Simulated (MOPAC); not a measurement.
# SnTe (SMILES [Sn][Te]) at PM6

What is the vertical ionisation energy of SnTe at PM6? 

The results are computed with MOPAC 23.2.5.

6 further runs of the same task are left out: 6 set aside as unsound or not needed.

### Step 1. The molecule

The species is SnTe (2 atoms), meant as a singlet with charge 0. As SMILES, `[Sn][Te]`. Geometry: optimised at PM6.

Bond lengths: Sn1–Te2 2.529 Å.

### Step 2. The harmonic vibrations at PM6

mol.mop

```
PM6 FORCE THERMO(298,398,100) AUX(PRECISION=6) THREADS=1
SnTe

Sn 0.004383 1 -0.006849 1 0.009140 1
Te -0.005428 1 0.004095 1 2.538588 1
```

Command:

```bash
mopac mol.mop
```

mol.out:

```text
MOPAC v23.2.5
PM6 CALCULATION RESULTS

 *  PM6        - The PM6 Hamiltonian to be used
 *  FORCE      - FORCE CALCULATION SPECIFIED
 *  THREADS=1  - MULTI-THREADING NOT USED
 *  AUX        - OUTPUT AUXILIARY INFORMATION
 *  THERMO     - THERMODYNAMIC QUANTITIES TO BE CALCULATED
PM6 FORCE THERMO(298,398,100) AUX(PRECISION=6) THREADS=1
 SnTe

   ATOM   CHEMICAL          X               Y               Z
  NUMBER   SYMBOL      (ANGSTROMS)     (ANGSTROMS)     (ANGSTROMS)

     1      Sn          0.00438300  *  -0.00684900  *   0.00914000  *
     2      Te         -0.00542800  *   0.00409500  *   2.53858800  *

          CARTESIAN COORDINATES

    NO.       ATOM           X           Y           Z

     1        Sn          0.0044     -0.0068      0.0091
     2        Te         -0.0054      0.0041      2.5386

           Empirical Formula: Sn Te  =     2 atoms

      MOLECULAR POINT GROUP   :   C*v

      RHF CALCULATION, NO. OF DOUBLY OCCUPIED LEVELS = 5

          HEAT OF FORMATION =      37.814141 KCALS/MOLE

          CARTESIAN COORDINATE DERIVATIVES

   NUMBER  ATOM         X            Y            Z

     1      Sn     -0.000205     0.000000     0.000000
     2      Te      0.000205     0.000000     0.000000

 DIPOLE           X         Y         Z       TOTAL
 POINT-CHG.    -3.940     0.000     0.000     3.940
 HYBRID         1.910     0.000    -0.000     1.910
 SUM           -2.031     0.000    -0.000     2.031

          GRADIENT NORM =   0.00029

          MOLECULAR WEIGHT =  246.29

          ROTATIONAL CONSTANTS IN CM(-1)

          A =    0.00000000   B =    0.04284620   C =    0.04284620

           PRINCIPAL MOMENTS OF INERTIA IN UNITS OF 10**(-40)*GRAM-CM**2

          A =        0.0000   B =      653.3310   C =      653.3310

          ORIENTATION OF MOLECULE IN FORCE CALCULATION

    NO.       ATOM         X         Y         Z

     1         Sn      -1.3105    0.0000    0.0000
     2         Te       1.2190    0.0000    0.0000

    FIRST DERIVATIVES WILL BE USED IN THE CALCULATION OF SECOND DERIVATIVES

          ESTIMATED TIME TO COMPLETE CALCULATION =        0.00 SECONDS

    FOR POINT-GROUP C*v  THERE ARE  84 UNIQUE SYMMETRY FUNCTIONS.

 STEP:   1 TIME =     0.00 SECS, INTEGRAL =      0.00 TIME LEFT: 172800.00
 STEP:   2 TIME =     0.01 SECS, INTEGRAL =      0.01 TIME LEFT: 172799.99
 STEP:   3 TIME =     0.00 SECS, INTEGRAL =      0.01 TIME LEFT: 172799.99
 STEP:   4 TIME =     0.00 SECS, INTEGRAL =      0.01 TIME LEFT: 172799.99
 STEP:   5 TIME =     0.00 SECS, INTEGRAL =      0.01 TIME LEFT: 172799.99
 STEP:   6 TIME =     0.01 SECS, INTEGRAL =      0.02 TIME LEFT: 172799.98

(To convert to Hartree/Bohr^2, multiply by (10^(-21) x N x a0^2)/(4.184 x 627.51) =  0.0642)

           FORCE MATRIX IN MILLIDYNES/ANGSTROM

                 Sn  1      Te  2
 ------------------------------
    Sn    1   2.633924
    Te    2   2.633937   2.633951

          HEAT OF FORMATION =      37.814141 KCALS/MOLE

          ZERO POINT ENERGY       0.385 KCAL/MOL

           NORMAL COORDINATE ANALYSIS (Total motion = 1 Angstrom)

   Root No.       1

                 1 Sig

                 269.6

           1    0.5181
           2    0.0000
           3    0.0000
           4   -0.4819
           5   -0.0000
           6    0.0000

           MASS-WEIGHTED COORDINATE ANALYSIS (NORMAL COORDINATES)

   Root No.       1

                 1 Sig

                 269.6

           1    0.7198
           2    0.0000
           3    0.0000
           4   -0.6942
           5   -0.0000
           6    0.0000

          DESCRIPTION OF VIBRATIONS

 VIBRATION          1    1Sig        ATOM PAIR     ENERGY CONTRIBUTION    RADIAL
 FREQUENCY           269.63         Sn1 -- Te2        +100.0% (100.0%)    100.0%
 TRANSITION DIPOLE   2.3130
 TRAVEL (Ang.)       0.0638
 REDUCED MASS       61.4919
 EFFECTIVE MASS    122.9436
 FORCE CONSTANT      2.6339

      SYMMETRY NUMBER FOR POINT-GROUP C*v =  1

          SYSTEM IS A GROUND STATE

 SnTe

          MOLECULE IS LINEAR

          THERE ARE  1 GENUINE VIBRATIONS IN THIS SYSTEM
          THIS THERMODYNAMICS CALCULATION IS LIMITED TO
          MOLECULES WHICH HAVE NO INTERNAL ROTATIONS

                    CALCULATED THERMODYNAMIC PROPERTIES
                                          *
   TEMP. (K)   PARTITION FUNCTION   H.O.F.    ENTHALPY  HEAT CAPACITY ENTROPY
                                   KCAL/MOL   CAL/MOLE    CAL/K/MOL  CAL/K/MOL

 298.00  VIB.     0.1374D+01                   288.0918     1.7288     1.5977
         ROT.     0.4834D+04                   592.1869     1.9872    18.8455
         INT.     0.6641D+04                   880.2787     3.7160    20.4432
         TRA.     0.3737D+28                  1480.4672     4.9680    42.4025
         TOT.                       37.814    2360.7458     8.6840    62.8457

 298.00  VIB.     0.1374D+01                   288.0918     1.7288     1.5977
         ROT.     0.4834D+04                   592.1869     1.9872    18.8455
         INT.     0.6641D+04                   880.2787     3.7160    20.4432
         TRA.     0.3737D+28                  1480.4672     4.9680    42.4025
         TOT.                       37.814    2360.7458     8.6840    62.8457

 398.00  VIB.     0.1606D+01                   467.1004     1.8371     2.1149
         ROT.     0.6456D+04                   790.9073     1.9872    19.4205
         INT.     0.1037D+05                  1258.0077     3.8243    21.5355
         TRA.     0.5768D+28                  1977.2682     4.9680    43.8400
         TOT.                       38.689    3235.2759     8.7923    65.3755

   *: NOTE: HEATS OF FORMATION ARE RELATIVE TO THE
            ELEMENTS IN THEIR STANDARD STATE AT 298K
              (=  Standard Enthalpy of Formation).

            Hvib:  Zero-point energy is not included.
                   frequencies of less than zero cm-1 are not included.
            Hrot = (3/2)RT
            Htra = (3/2)RT + pV = (5/2)RT

            Heat capacity is Cp, not Cv

           FORCE CONSTANT IN CARTESIAN COORDINATES (Millidynes/A)

    ATOM   CHEMICAL       X               Y               Z
   NUMBER   SYMBOL  FORCE CONSTANT  FORCE CONSTANT  FORCE CONSTANT

      1      Sn        2.633936        0.001941        0.001941
      2      Te        2.633936        0.001942        0.001942

 *                    *
 * JOB ENDED NORMALLY *
 *                    *

 TOTAL JOB TIME:             0.02 SECONDS

 == MOPAC DONE ==
```

It took 0.04 s on 1 thread of Arm Neoverse N1, shared host.

### Step 3. The doublet cation: a single-point energy at PM6

mol.mop

```
PM6 DISP UHF CHARGE=1 1SCF THREADS=1 AUX(PRECISION=6)
job SnTe

Sn     0.004383 1    -0.006849 1     0.009140 1
Te    -0.005428 1     0.004095 1     2.538588 1
```

Command:

```bash
mopac mol.mop
```

mol.out:

```text
MOPAC v23.2.5
PM6 CALCULATION RESULTS

 *  PM6        - The PM6 Hamiltonian to be used
 *  UHF        - UNRESTRICTED HARTREE-FOCK CALCULATION
 *
 *
 *
 *                 CHARGE ON SYSTEM = +1
 *
 *
 *
 *  1SCF       - DO 1 SCF AND THEN STOP
 *  THREADS=1  - MULTI-THREADING NOT USED
 *  AUX        - OUTPUT AUXILIARY INFORMATION
 *  DISP       - PRINT DISPERSION AND HYDROGEN BOND ENERGIES
PM6 DISP UHF CHARGE=1 1SCF THREADS=1 AUX(PRECISION=6)
 job SnTe

   ATOM   CHEMICAL          X               Y               Z
  NUMBER   SYMBOL      (ANGSTROMS)     (ANGSTROMS)     (ANGSTROMS)

     1      Sn          0.00438300  *  -0.00684900  *   0.00914000  *
     2      Te         -0.00542800  *   0.00409500  *   2.53858800  *

          CARTESIAN COORDINATES

    NO.       ATOM           X           Y           Z

     1        Sn          0.0044     -0.0068      0.0091
     2        Te         -0.0054      0.0041      2.5386

           Empirical Formula: Sn Te  =     2 atoms

      MOLECULAR POINT GROUP   :   C*v

          UHF CALCULATION, NO. OF ALPHA ELECTRONS =    5
                           NO. OF BETA  ELECTRONS =    4

 -------------------------------------------------------------------------------
 PM6 DISP UHF CHARGE=1 1SCF THREADS=1 AUX(PRECISION=6)
 job SnTe

     1SCF WAS SPECIFIED, SO BFGS WAS NOT USED
     SCF FIELD WAS ACHIEVED

                              PM6 CALCULATION

          FINAL HEAT OF FORMATION =        233.82531 KCAL/MOL =     978.32510 KJ/MOL

          TOTAL ENERGY            =      -8463.19162 KCAL/MOL = ELECTRONIC ENERGY + CORE-CORE REPULSION
          ENERGY OF ATOMS         =       8697.01693 KCAL/MOL
                              SUM =        233.82531 KCAL/MOL
          DISPERSION ENERGY       =          0.00000 KCAL/MOL
                              SUM =        233.82531 KCAL/MOL = FINAL HEAT OF FORMATION

          TOTAL ENERGY            =       -366.99872 EV
          ELECTRONIC ENERGY       =       -482.83740 EV
          CORE-CORE REPULSION     =        115.83867 EV
          COSMO AREA              =        115.56 SQUARE ANGSTROMS
          COSMO VOLUME            =        108.82 CUBIC ANGSTROMS

          IONIZATION POTENTIAL    =         13.682631 EV
          ALPHA SOMO LUMO (EV)    =        -13.803 -6.759
          BETA  SOMO LUMO (EV)    =        -13.683 -8.478
          NO. OF ALPHA ELECTRONS  =          5
          NO. OF BETA  ELECTRONS  =          4
          MOLECULAR WEIGHT        =        246.2900         POINT GROUP:  C*v

          MOLECULAR DIMENSIONS (Angstroms)

            Atom       Atom       Distance
           Te     2   Sn     1     2.52949
           Te     2   Sn     1     0.00000
           Sn     1   Te     2     0.00000

          SCF CALCULATIONS        =          1

          WALL-CLOCK TIME         =      0.008 SECONDS
          COMPUTATION TIME        =      0.010 SECONDS

   ATOM   CHEMICAL          X               Y               Z
  NUMBER   SYMBOL      (ANGSTROMS)     (ANGSTROMS)     (ANGSTROMS)

     1      Sn          0.00438300  *  -0.00684900  *   0.00914000  *
     2      Te         -0.00542800  *   0.00409500  *   2.53858800  *

                             CARTESIAN COORDINATES

   1   Sn        0.004383000    -0.006849000     0.009140000
   2   Te       -0.005428000     0.004095000     2.538588000

           Empirical Formula: Sn Te  =     2 atoms

      MOLECULAR POINT GROUP   :   C*v

          ALPHA EIGENVALUES
 -75.94517 -20.10691 -14.17186 -13.80308 -13.80308  -6.75852  -6.75852  -4.33087

           BETA EIGENVALUES
 -74.17886 -18.74619 -13.68263 -13.68263  -8.47782  -6.48693  -6.48693  -3.53154

              NET ATOMIC CHARGES AND DIPOLE CONTRIBUTIONS

  ATOM NO.   TYPE          CHARGE      No. of ELECS.   s-Pop       p-Pop
    1         Sn           0.920187        3.0798     1.66122     1.41859
    2         Te           0.079813        5.9202     1.95096     3.96922
 DIPOLE           X         Y         Z       TOTAL
 POINT-CHG.     0.021    -0.023    -5.325     5.325
 HYBRID        -0.000     0.000     0.113     0.113
 SUM            0.020    -0.023    -5.211     5.211

          ATOMIC ORBITAL ELECTRON POPULATIONS

     Atom    s        px        py        pz
    1 Sn   1.66122   0.49250   0.49250   0.43358
    2 Te   1.95096   1.50749   1.50749   0.95425

                    (SZ)    =    0.500000
                    (S**2)  =    0.756648

          ATOMIC ORBITAL SPIN POPULATIONS

    Atom   Total    s     px     py     pz
         Atomic
    1 Sn  0.6426  0.203  0.043  0.043  0.354
    2 Te  0.3574  0.003 -0.043 -0.043  0.440

 *                    *
 * JOB ENDED NORMALLY *
 *                    *

 TOTAL JOB TIME:             0.01 SECONDS

 == MOPAC DONE ==
```

It took 0.04 s on 1 thread of Arm Neoverse N1, shared host.

### Step 4. Summary of results

Level: PM6.

| quantity | value |
| --- | --- |
| run 2, PM6: heat of formation | 37.8 kcal/mol |
| run 2, PM6: harmonic wavenumber | 270 cm⁻¹ |
| run 2, PM6: zero-point energy | 1.6 kJ/mol |
| doublet cation: total energy | -13.48695 Eh |
| doublet cation: HOMO energy (over α and β) | -13.68 eV |
| doublet cation: LUMO energy (over α and β) | -8.48 eV |
| doublet cation: heat of formation | 233.8 kcal/mol |
| doublet cation: ⟨S²⟩ | 0.757 |
| vertical ionisation energy (to the doublet cation) | 8.500 eV |

In words: The vertical ionisation energy comes to 8.50 eV (196 kcal/mol). The one mode (run 2, PM6) is real, so the shape is a minimum at this level.
